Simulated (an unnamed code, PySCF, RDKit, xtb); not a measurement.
# C2HF2In: which of the isomers drawn lies lowest?

A sample of isomers of C2HF2In is drawn. Aim: find which of them has the lowest free energy at 298.15 K, then its properties. The sample is small against all isomers, and the most stable one of this formula need not be in it. One structure proposed beforehand is put among the starts (marked given), to see whether the search confirms or beats it.

Plan: many cheap relaxations first (GFN2-xTB), then density-functional screening, relaxation at PBE0-D4/def2-SVP, vibrations and a final energy. The numbers are computed, not measured.

1 further run of the same task is left out (set aside as unsound or not needed).

## (1) Possible bonding patterns

Isomers were drawn by moving bonds and hydrogen atoms under normal valences; this is a sample, not all of them. O–O, O–halogen and N–halogen bonds and N–N–N chains are not drawn. That gives 8 candidates.

| label | SMILES | spin |
| --- | --- | --- |
| c101 | FC=[C]=[In][F] | singlet |
| c112 | FC(F)[C]#[In] | singlet |
| c551 | F[C]1=[C](F)[InH]1 | singlet |
| c585 | FC#[C][InH][F] | singlet |
| c722 | F[C]1=[CH][In]1[F] | singlet |
| c769 | F[C]1=[In][C@@H]1F | singlet |
| c845 | C#[C][In]([F])[F] | singlet |
| c924 | F[C]1(F)[CH]=[In]1 | singlet |

Candidates are built by distance geometry, with a force field where one applies, in up to four conformers (letters a to d).

## (2) First filter: tight binding

All 10 starts are relaxed the same way. One of them, c845a (given structure), in full:

The input, start.xyz:

```xyz
6
c845a
C      1.646360    -0.239790     1.179600
C      0.680050    -0.098480     0.484910
F     -2.426620    -1.209520    -0.916390
F     -1.365640     1.762810    -1.797190
In    -1.033620     0.151650    -0.741150
H      2.499480    -0.366670     1.790220
```

Launch:

```bash
xtb start.xyz --gfn 2 --opt
```

Output, cut to the lines that bear on the results:

```text
* xtb version 6.7.1
[...]
          :  # basis functions                  27          :
[...]
          :  # electrons                        26          :
[...]
          :  Hamiltonian                  GFN2-xTB          :
[...]
          :  net charge                          0          :
          :  unpaired electrons                  0          :
[...]
   *** convergence criteria satisfied after 11 iterations ***
[...]
   *** GEOMETRY OPTIMIZATION CONVERGED AFTER 1 ITERATIONS ***
[...]
   *** convergence criteria satisfied after 3 iterations ***
[...]
         ::                     SUMMARY                     ::
         :::::::::::::::::::::::::::::::::::::::::::::::::::::
         :: total energy             -15.446629718610 Eh    ::
         :: gradient norm              0.000432275329 Eh/a0 ::
         :: HOMO-LUMO gap              3.352817591147 eV    ::
         ::.................................................::
         :: SCC energy               -15.591715090733 Eh    ::
         :: -> isotropic ES            0.054289753030 Eh    ::
         :: -> anisotropic ES         -0.001637060033 Eh    ::
         :: -> anisotropic XC          0.006096078569 Eh    ::
         :: -> dispersion             -0.002776047321 Eh    ::
         :: repulsion energy           0.145085372123 Eh    ::
         :: add. restraining           0.000000000000 Eh    ::
         :: total charge              -0.000000000000 e     ::
         :::::::::::::::::::::::::::::::::::::::::::::::::::::
[...]
        13        2.0000           -0.4783301             -13.0160 (HOMO)
        14                         -0.3551163              -9.6632 (LUMO)
[...]
     #   Z          covCN         q      C6AA      α(0)
     1   6          1.915    -0.034    32.011     9.137
     2   6          1.843    -0.001    31.178     9.020
     3   9          0.688    -0.282    12.134     4.113
     4   9          0.688    -0.282    12.132     4.112
     5  49          2.245     0.452   306.282    36.274
     6   1          0.927     0.147     1.413     1.859
[...]
     #   Z sym  total        # sym  WBO       # sym  WBO       # sym  WBO
 ---------------------------------------------------------------------------
     1   6      3.964 --     2      2.911     6      0.932
     2   6      3.955 --     1      2.911     5      0.722     3      0.157
                             4      0.157
     3   9      1.216 --     5      0.968     2      0.157
     4   9      1.217 --     5      0.968     2      0.157
     5  49      2.778 --     4      0.968     3      0.968     2      0.722
     6   1      0.962 --     1      0.932
 ---------------------------------------------------------------------------
[...]
molecular dipole:
                 x           y           z       tot (Debye)
 q only:        1.725      -0.251       1.233
   full:        1.677      -0.244       1.198       5.275
molecular quadrupole (traceless):
[...]
          | TOTAL ENERGY              -15.446629718610 Eh   |
          | GRADIENT NORM               0.000432275329 Eh/α |
          | HOMO-LUMO GAP               3.352817591147 eV   |
           -------------------------------------------------
[...]
```

## (3) The minima found

10 of the 10 relaxations converged; 3 ended on a minimum already found. 7 distinct structures remain:

```
label  start           SMILES after     spin  energy (kcal/mol)           note
c722a  drawn   [CH][C][F].[F][In] ‡  singlet              -19.9     fell apart
c924a  drawn  [F][C]([F])[CH][In] ‡  singlet                0.0  bonds changed
c769a  drawn  [F][CH][C]1[F][In]1 ‡  singlet                7.6  bonds changed
c845a  given      C#[C][In]([F])[F]  singlet               14.4               
c101a  drawn    [F][CH][C][In][F] ‡  singlet               21.0               
c585a  drawn         FC#[C][InH][F]  singlet               43.9               
c551a  drawn   [F][C][C][F].[InH] ‡  singlet               56.6     fell apart
```

‡ marks the bonded skeleton alone, with all bonds drawn single: no Lewis structure was assigned that passes a check against the bond lengths.

## (4) Single points on the low minima

A choice of the minima (the low ones first, few conformers of a pattern, up to a cap) and the lowest that fell apart get a single point at r2SCAN-D4/def2-SVP on the tight-binding geometry, and one at HF/STO-3G for comparison. The lowest singlets are also tried as triplets at the same geometry (label ending in t). The first, c845a:

The input, input.yaml:

```yaml
crystal:
  periodic: [false, false, false]
  atoms:
    - {symbol: C, position_ang: [1.646360, -0.239790, 1.179600]}
    - {symbol: C, position_ang: [0.680050, -0.098480, 0.484910]}
    - {symbol: F, position_ang: [-2.426620, -1.209520, -0.916390]}
    - {symbol: F, position_ang: [-1.365640, 1.762810, -1.797190]}
    - {symbol: In, position_ang: [-1.033620, 0.151650, -0.741150]}
    - {symbol: H, position_ang: [2.499480, -0.366670, 1.790220]}
basis:
  gaussian: {orbitals: def2-SVP}
hamiltonian: {xc: {name: r2SCAN}, dispersion: d4}
scf: {lower_state_search: off}
output: {orbitals: {seedname: orbitals}}
```

Launch:

```bash
dft run input.yaml --threads 2 --pin off --max-ram 5220MiB --events-out events.jsonl --progress --plain --runs-dir runs
```

Output, cut to the lines that bear on the results:

```text
Warning: RAYON_NUM_THREADS=2 ignored (pool sized by the plan → 2); use --threads N
Functional definition: r2SCAN
  name "r2SCAN"
[...]
986 factors; their error is unknown
[...]
mean field -12689.19486304 eV, -466.3193101716 hartree, gradient 4.6e-6 eV, S^2 0.000000; 0 other end points of the search recorded, 0 dependent functions left out
reference -12689.19487987 eV, -466.3193107898 hartree; 26, 26 occupied and 61, 61 virtual orbitals, 986 factors
Total energy: -12689.22059809 eV, -466.3202559170 hartree
Checks for a lower state left out: stability, starts, cluster_reference, orbital_swaps, neighbouring_geometries, increment
```

It took 1.9 s on 2 threads of Arm Neoverse V1, shared host.

Relative energies in kcal/mol, each column from its lowest structure that stays in one piece:

```csv
label,SMILES,spin,GFN2-xTB,HF/STO-3G,r2SCAN-D4/def2-SVP
c924a,[F][C]([F])[CH][In] ‡,singlet,0.0,11.1,0.0
c845a,C#[C][In]([F])[F],singlet,14.4,0.0,3.4
c769a,[F][CH][C]1[F][In]1 ‡,singlet,7.6,29.3,17.1
c722a,[CH][C][F].[F][In] ‡,singlet,-19.9,65.0,21.1
c101a,[F][CH][C][In][F] ‡,singlet,21.0,84.3,43.1
c924at,[F][C]([F])[CH][In] ‡,triplet,–,–,61.7
c769at,[F][CH][C]1[F][In]1 ‡,triplet,–,–,82.9
c845at,C#[C][In]([F])[F],triplet,–,–,114.7
```

‡ marks the bonded skeleton alone, with all bonds drawn single: no Lewis structure was assigned that passes a check against the bond lengths.

## (5) A second chance for lost patterns

Some ordinary bonding patterns rearranged or fell apart under GFN2-xTB. Their starts are relaxed at r2SCAN-D4/def2-SVP instead (label ending in r). The first, c551ar:

The input, input.yaml:

```yaml
crystal:
  periodic: [false, false, false]
  atoms:
    - symbol: C
      position_ang: [-0.757567, -1.406513, -0.749615]
    - symbol: C
      position_ang: [0.209690, -0.721963, -1.303643]
    - symbol: F
      position_ang: [-1.629461, -2.451461, -0.725366]
    - symbol: F
      position_ang: [1.024192, -0.631320, -2.452115]
    - symbol: In
      position_ang: [-0.213358, 0.254588, 0.513804]
    - symbol: H
      position_ang: [0.636720, 1.031033, 1.867500]
basis:
  gaussian: {orbitals: def2-SVP}
total_charge: 0
hamiltonian: {xc: r2scan, dispersion: d4}
scf: {lower_state_search: off}
relax: {f_tol: 0.01}
output: {orbitals: {seedname: orbitals}}
```

Launch:

```bash
dft run input.yaml --threads 2 --pin off --max-ram 5220MiB --events-out events.jsonl --progress --plain --runs-dir runs
```

Output, cut to the lines that bear on the results:

```text
Warning: RAYON_NUM_THREADS=2 ignored (pool sized by the plan → 2); use --threads N
[...]
[... 2 set-up lines as earlier in the session ...]
[...]
986 factors; their error is unknown
[...]
mean field -12685.72158635 eV, -466.1916696075 hartree, gradient 5.8e-6 eV, S^2 0.000000; 0 other end points of the search recorded, 0 dependent functions left out
[...]
reference -12685.72159858 eV, -466.1916700569 hartree; 26, 26 occupied and 61, 61 virtual orbitals, 986 factors
relax step   1: F+E_penalty+E_count = -12685.74825406 eV  Δ(F+E_penalty+E_count) = +0.000e0 eV  max|allowed force component| = 3.619e0 eV/Å  Δτ_max = 0.0000 Å  (19 SCF iters, accepted)
[...]
relax step   6: F+E_penalty+E_count = -12686.78156215 eV  Δ(F+E_penalty+E_count) = -7.647e-3 eV  max|allowed force component| = 4.575e-2 eV/Å  Δτ_max = 0.0285 Å  (21 SCF iters, accepted)
[...]
relax step   7: F+E_penalty+E_count = -12686.78284775 eV  Δ(F+E_penalty+E_count) = -1.286e-3 eV  max|allowed force component| = 9.224e-3 eV/Å  Δτ_max = 0.0282 Å  (21 SCF iters, accepted)
Total energy: -12686.78285964 eV, -466.2306706814 hartree
Atom 0 at    -0.718670    -1.334227    -0.615099 Å, force     0.000880    -0.005456     0.000599 eV/Å
Atom 1 at     0.275284    -0.691097    -1.300912 Å, force    -0.009224    -0.006142    -0.001353 eV/Å
Atom 2 at    -1.504720    -2.339191    -1.000344 Å, force     0.003360     0.006286    -0.000781 eV/Å
Atom 3 at     0.722360    -0.897658    -2.539287 Å, force     0.003131     0.003400     0.003131 eV/Å
Atom 4 at     0.108655     0.170885     0.634596 Å, force     0.000907     0.000646    -0.002047 eV/Å
Atom 5 at     0.387307     1.165653     1.971611 Å, force     0.000946     0.001265     0.000451 eV/Å
Dipole moment:     0.113645     0.407674     0.549036 e Å
Checks for a lower state left out: stability, starts, cluster_reference, orbital_swaps, neighbouring_geometries, increment
```

Wall time 15 s (2 threads of Arm Neoverse V1, shared host).

Energies at r2SCAN-D4/def2-SVP after that relaxation, from the lowest structure of the screen (which was not relaxed at this level):

| label | SMILES | spin | energy (kcal/mol) |
| --- | --- | --- | --- |
| c551ar | F[C]1=[C](F)[InH]1 | singlet | 59.6 |

## (6) Relaxing the best candidates

3 candidates are relaxed at PBE0-D4/def2-SVP (chosen among the lowest in one piece). The first, c845a:

The input, input.yaml:

```yaml
crystal:
  periodic: [false, false, false]
  atoms:
    - {symbol: C, position_ang: [1.646360, -0.239790, 1.179600]}
    - {symbol: C, position_ang: [0.680050, -0.098480, 0.484910]}
    - {symbol: F, position_ang: [-2.426620, -1.209520, -0.916390]}
    - {symbol: F, position_ang: [-1.365640, 1.762810, -1.797190]}
    - {symbol: In, position_ang: [-1.033620, 0.151650, -0.741150]}
    - {symbol: H, position_ang: [2.499480, -0.366670, 1.790220]}
basis:
  gaussian:
    orbitals: def2-SVP
hamiltonian:
  xc: {name: PBE0}
  dispersion: d4
scf:
  lower_state_search: "off"
relax:
  f_tol: 0.003
```

Launch:

```bash
dft run input.yaml --threads 2 --pin off --max-ram 5220MiB --events-out events.jsonl --progress --plain --runs-dir runs
```

Output, cut to the lines that bear on the results:

```text
Warning: RAYON_NUM_THREADS=2 ignored (pool sized by the plan → 2); use --threads N
[...]
Functional definition: PBE0
  name "PBE0"
[...]
1028 factors; integrals over basis functions are off by at most 1.9e-4 eV
[...]
mean field -12683.04831956 eV, -466.0934288650 hartree, gradient 3.6e-6 eV, S^2 0.000000; 0 other end points of the search recorded, 0 dependent functions left out
[...]
reference -12683.04835820 eV, -466.0934302849 hartree; 26, 26 occupied and 61, 61 virtual orbitals, 1028 factors
relax step   1: F+E_penalty+E_count = -12683.14259941 eV  Δ(F+E_penalty+E_count) = +0.000e0 eV  max|allowed force component| = 2.396e0 eV/Å  Δτ_max = 0.0000 Å  (15 SCF iters, accepted)
[...]
relax step   4: F+E_penalty+E_count = -12683.20912996 eV  Δ(F+E_penalty+E_count) = -1.844e-4 eV  max|allowed force component| = 8.072e-3 eV/Å  Δτ_max = 0.0086 Å  (15 SCF iters, accepted)
[...]
relax step   5: F+E_penalty+E_count = -12683.20913818 eV  Δ(F+E_penalty+E_count) = -8.220e-6 eV  max|allowed force component| = 9.935e-4 eV/Å  Δτ_max = 0.0015 Å  (13 SCF iters, accepted)
Total energy: -12683.20917668 eV, -466.0993402552 hartree
Atom 0 at     1.637014    -0.238996     1.171877 Å, force    -0.000993     0.000189    -0.000777 eV/Å
Atom 1 at     0.654669    -0.095564     0.468547 Å, force     0.000262     0.000190     0.000620 eV/Å
Atom 2 at    -2.415353    -1.172553    -0.929143 Å, force    -0.000104     0.000258     0.000091 eV/Å
Atom 3 at    -1.378479     1.726323    -1.786824 Å, force    -0.000073    -0.000141     0.000320 eV/Å
Atom 4 at    -1.004417     0.146740    -0.718892 Å, force     0.000338    -0.000367    -0.000607 eV/Å
Atom 5 at     2.506575    -0.365950     1.794435 Å, force     0.000570    -0.000129     0.000352 eV/Å
Dipole moment:     0.614831    -0.089577     0.440410 e Å
Checks for a lower state left out: stability, starts, cluster_reference, orbital_swaps, neighbouring_geometries, increment
```

It took 9 s on 2 threads of Arm Neoverse V1, shared host.

Energy change by step (eV): 0.0000, -0.0633, -0.0663, -0.0665, -0.0665.

After the run. Bond lengths: C1–C2 1.217 Å, C2–In5 2.055 Å, F3–In5 1.943 Å, F4–In5 1.943 Å, C1–H6 1.077 Å. Angles: C1–C2–In5 180.0°, C2–In5–F3 124.7°, C2–In5–F4 124.7°, F3–In5–F4 110.7°, C2–C1–H6 180.0°.

## (7) Ranking at PBE0-D4/def2-SVP

```csv
label,spin,r2SCAN-D4/def2-SVP (kcal/mol),"PBE0-D4/def2-SVP, relaxed (kcal/mol)",time,note
c924a,singlet,0.0,0.0,21 s,
c845a,singlet,3.4,11.0,9 s,
c769a,singlet,17.1,15.5,21 s,rearranged to [F][CH][C]([F])[In] ‡
```

‡ marks the bonded skeleton alone, with all bonds drawn single: no Lewis structure was assigned that passes a check against the bond lengths.

c924a: Bond lengths: C1–C2 1.325 Å, C1–F3 1.319 Å, C1–F4 1.331 Å, C2–In5 2.255 Å, C2–H6 1.095 Å. Angles: C1–C2–In5 118.2°, C2–C1–F3 128.4°, C2–C1–F4 124.0°, F3–C1–F4 107.6°, C1–C2–H6 114.5°, In5–C2–H6 127.3°.

c845a: Bond lengths: C1–C2 1.217 Å, C2–In5 2.055 Å, F3–In5 1.943 Å, F4–In5 1.943 Å, C1–H6 1.077 Å. Angles: C1–C2–In5 180.0°, C2–In5–F3 124.7°, C2–In5–F4 124.7°, F3–In5–F4 110.7°, C2–C1–H6 180.0°.

c769a: Bond lengths: C1–C2 1.340 Å, C1–F3 1.352 Å, C2–F4 1.333 Å, C1–In5 2.285 Å, C2–H6 1.095 Å. Angles: C1–C2–F4 124.9°, C2–C1–F3 118.0°, C2–C1–In5 122.7°, F3–C1–In5 119.3°, C1–C2–H6 122.0°, F4–C2–H6 113.1°.

## (8) Harmonic analysis of the finalists

The lowest few in one piece go on as finalists. Harmonic vibrations at PBE0-D4/def2-SVP test each finalist and give the zero-point energy and the thermal terms. The first, c845a:

The input, input.yaml:

```yaml
basis:
  gaussian: {orbitals: def2-SVP}
crystal:
  periodic: [false, false, false]
  atoms:
    - {symbol: C, position_ang: [1.637014, -0.238996, 1.171877]}
    - {symbol: C, position_ang: [0.654669, -0.095564, 0.468547]}
    - {symbol: F, position_ang: [-2.415353, -1.172553, -0.929143]}
    - {symbol: F, position_ang: [-1.378479, 1.726323, -1.786824]}
    - {symbol: In, position_ang: [-1.004417, 0.146740, -0.718892]}
    - {symbol: H, position_ang: [2.506575, -0.365950, 1.794435]}
hamiltonian: {xc: {name: PBE0}, dispersion: d4}
scf: {lower_state_search: off}
phonons: {}
```

Launch:

```bash
dft run input.yaml --threads 2 --pin off --max-ram 5220MiB --events-out events.jsonl --progress --plain --runs-dir runs
```

Output, cut to the lines that bear on the results:

```text
Warning: RAYON_NUM_THREADS=2 ignored (pool sized by the plan → 2); use --threads N
[... 2 set-up lines as earlier in the session ...]
[...]
1028 factors; integrals over basis functions are off by at most 2.1e-4 eV
[...]
mean field -12683.11412099 eV, -466.0958470228 hartree, gradient 4.9e-6 eV, S^2 0.000000; 0 other end points of the search recorded, 0 dependent functions left out
[...]
reference -12683.11415950 eV, -466.0958484380 hartree; 26, 26 occupied and 61, 61 virtual orbitals, 1028 factors
[...]
1028 factors; integrals over basis functions are off by at most 2.1e-4 eV
mean field -12683.11382316 eV, -466.0958360777 hartree, gradient 1.6e-6 eV, S^2 0.000000; 0 other end points of the search recorded, 0 dependent functions left out
[...]
reference -12683.11386167 eV, -466.0958374930 hartree; 26, 26 occupied and 61, 61 virtual orbitals, 1028 factors
[...]
reference -12683.11411029 eV, -466.0958466296 hartree; 26, 26 occupied and 61, 61 virtual orbitals, 1028 factors
Total energy: -12683.20917693 eV, -466.0993402643 hartree
Atom 0 at     1.637014    -0.238996     1.171877 Å, force    -0.000957     0.000180    -0.000752 eV/Å
Atom 1 at     0.654669    -0.095564     0.468547 Å, force     0.000225     0.000191     0.000598 eV/Å
Atom 2 at    -2.415353    -1.172553    -0.929143 Å, force    -0.000107     0.000249     0.000094 eV/Å
Atom 3 at    -1.378479     1.726323    -1.786824 Å, force    -0.000078    -0.000141     0.000317 eV/Å
Atom 4 at    -1.004417     0.146740    -0.718892 Å, force     0.000355    -0.000350    -0.000606 eV/Å
Atom 5 at     2.506575    -0.365950     1.794435 Å, force     0.000563    -0.000128     0.000349 eV/Å
Dipole moment:     0.614830    -0.089577     0.440410 e Å
Vibrations: 83.80 112.46 144.32 235.57 241.78 458.62 628.47 635.09 743.03 763.10 2151.74 3467.43 cm⁻¹, zero-point energy 0.599179 eV
Checks for a lower state left out: stability, starts, cluster_reference, orbital_swaps, neighbouring_geometries, increment
```

It took 57 s on 2 threads of Arm Neoverse V1, shared host.

## (9) Zero-point energy and free-energy terms

At 298.15 K and 1 atm, ideal gas, rigid rotor and harmonic oscillator:

```csv
label,SMILES,spin,point group,lowest mode (cm⁻¹),zero-point (kcal/mol),G − E (kcal/mol)
c924a,[F][C]([F])[CH][In] ‡,singlet,Cs,74,16.2,-3.6
c845a,C#[C][In]([F])[F],singlet,C2v,84,13.8,-6.1
c769a,[F][CH][C]([F])[In] ‡,singlet,Cs,80,16.2,-3.9
```

‡ marks the bonded skeleton alone, with all bonds drawn single: no Lewis structure was assigned that passes a check against the bond lengths.

## (10) Energies at the top level

Each finalist gets a single point at CCSD(T)/def2-SVP + MP2/def2-TZVPP - MP2/def2-SVP.

c924a, CCSD(T)/def2-SVP:

The input, input.yaml:

```yaml
crystal:
  periodic: [false, false, false]
  atoms:
    - {symbol: C, position_ang: [-0.035482, -1.194009, -0.872389]}
    - {symbol: C, position_ang: [-0.056765, -0.351379, 0.149917]}
    - {symbol: F, position_ang: [0.424048, -2.430121, -0.905721]}
    - {symbol: F, position_ang: [-0.499767, -0.904141, -2.085751]}
    - {symbol: In, position_ang: [-0.931650, 1.700673, -0.178721]}
    - {symbol: H, position_ang: [0.366230, -0.752563, 1.077015]}
basis:
  gaussian: {orbitals: def2-SVP}
correlation: {method: ccsd_t, frozen_orbitals: {C: 1, In: 4, F: 1, H: 0}}
```

Launch:

```bash
dft run input.yaml --threads 2 --pin off --max-ram 5220MiB --events-out events.jsonl --progress --plain --runs-dir runs
```

Output, cut to the lines that bear on the results:

```text
Warning: RAYON_NUM_THREADS=2 ignored (pool sized by the plan → 2); use --threads N
Functional definition: HF
  name "HF"
[...]
943 factors; integrals over basis functions are off by at most 9.9e-4 eV
[...]
mean field -12630.29045554 eV, -464.1546131229 hartree, gradient 1.9e-6 eV, S^2 0.000000; 0 other end points of the search recorded, 0 dependent functions left out
8 core orbitals not correlated: weight in the atoms' cores, before any rotation towards them, 1.000 or more for the frozen orbitals, at most 0.000 for the correlated occupied ones
reference -12630.29045554 eV, -464.1546131229 hartree; 18, 18 occupied and 61, 61 virtual orbitals, 943 factors
second order -18.66730914 eV of doubles, -0.00000000 eV of singles
cycle   1  -18.79511377 eV  change   -1.3e-1 eV  update   1.1e-1
[...]
cycle  10  -19.42159035 eV  change   -3.5e-5 eV  update   1.8e-5
perturbative correction -0.56386556 eV, -0.0207216770 hartree
Total energy: -12650.27591145 eV, -464.8890650806 hartree
```

Wall time 7.8 s (2 threads of Arm Neoverse V1, shared host).

(Part 1 of 2 ends here.)
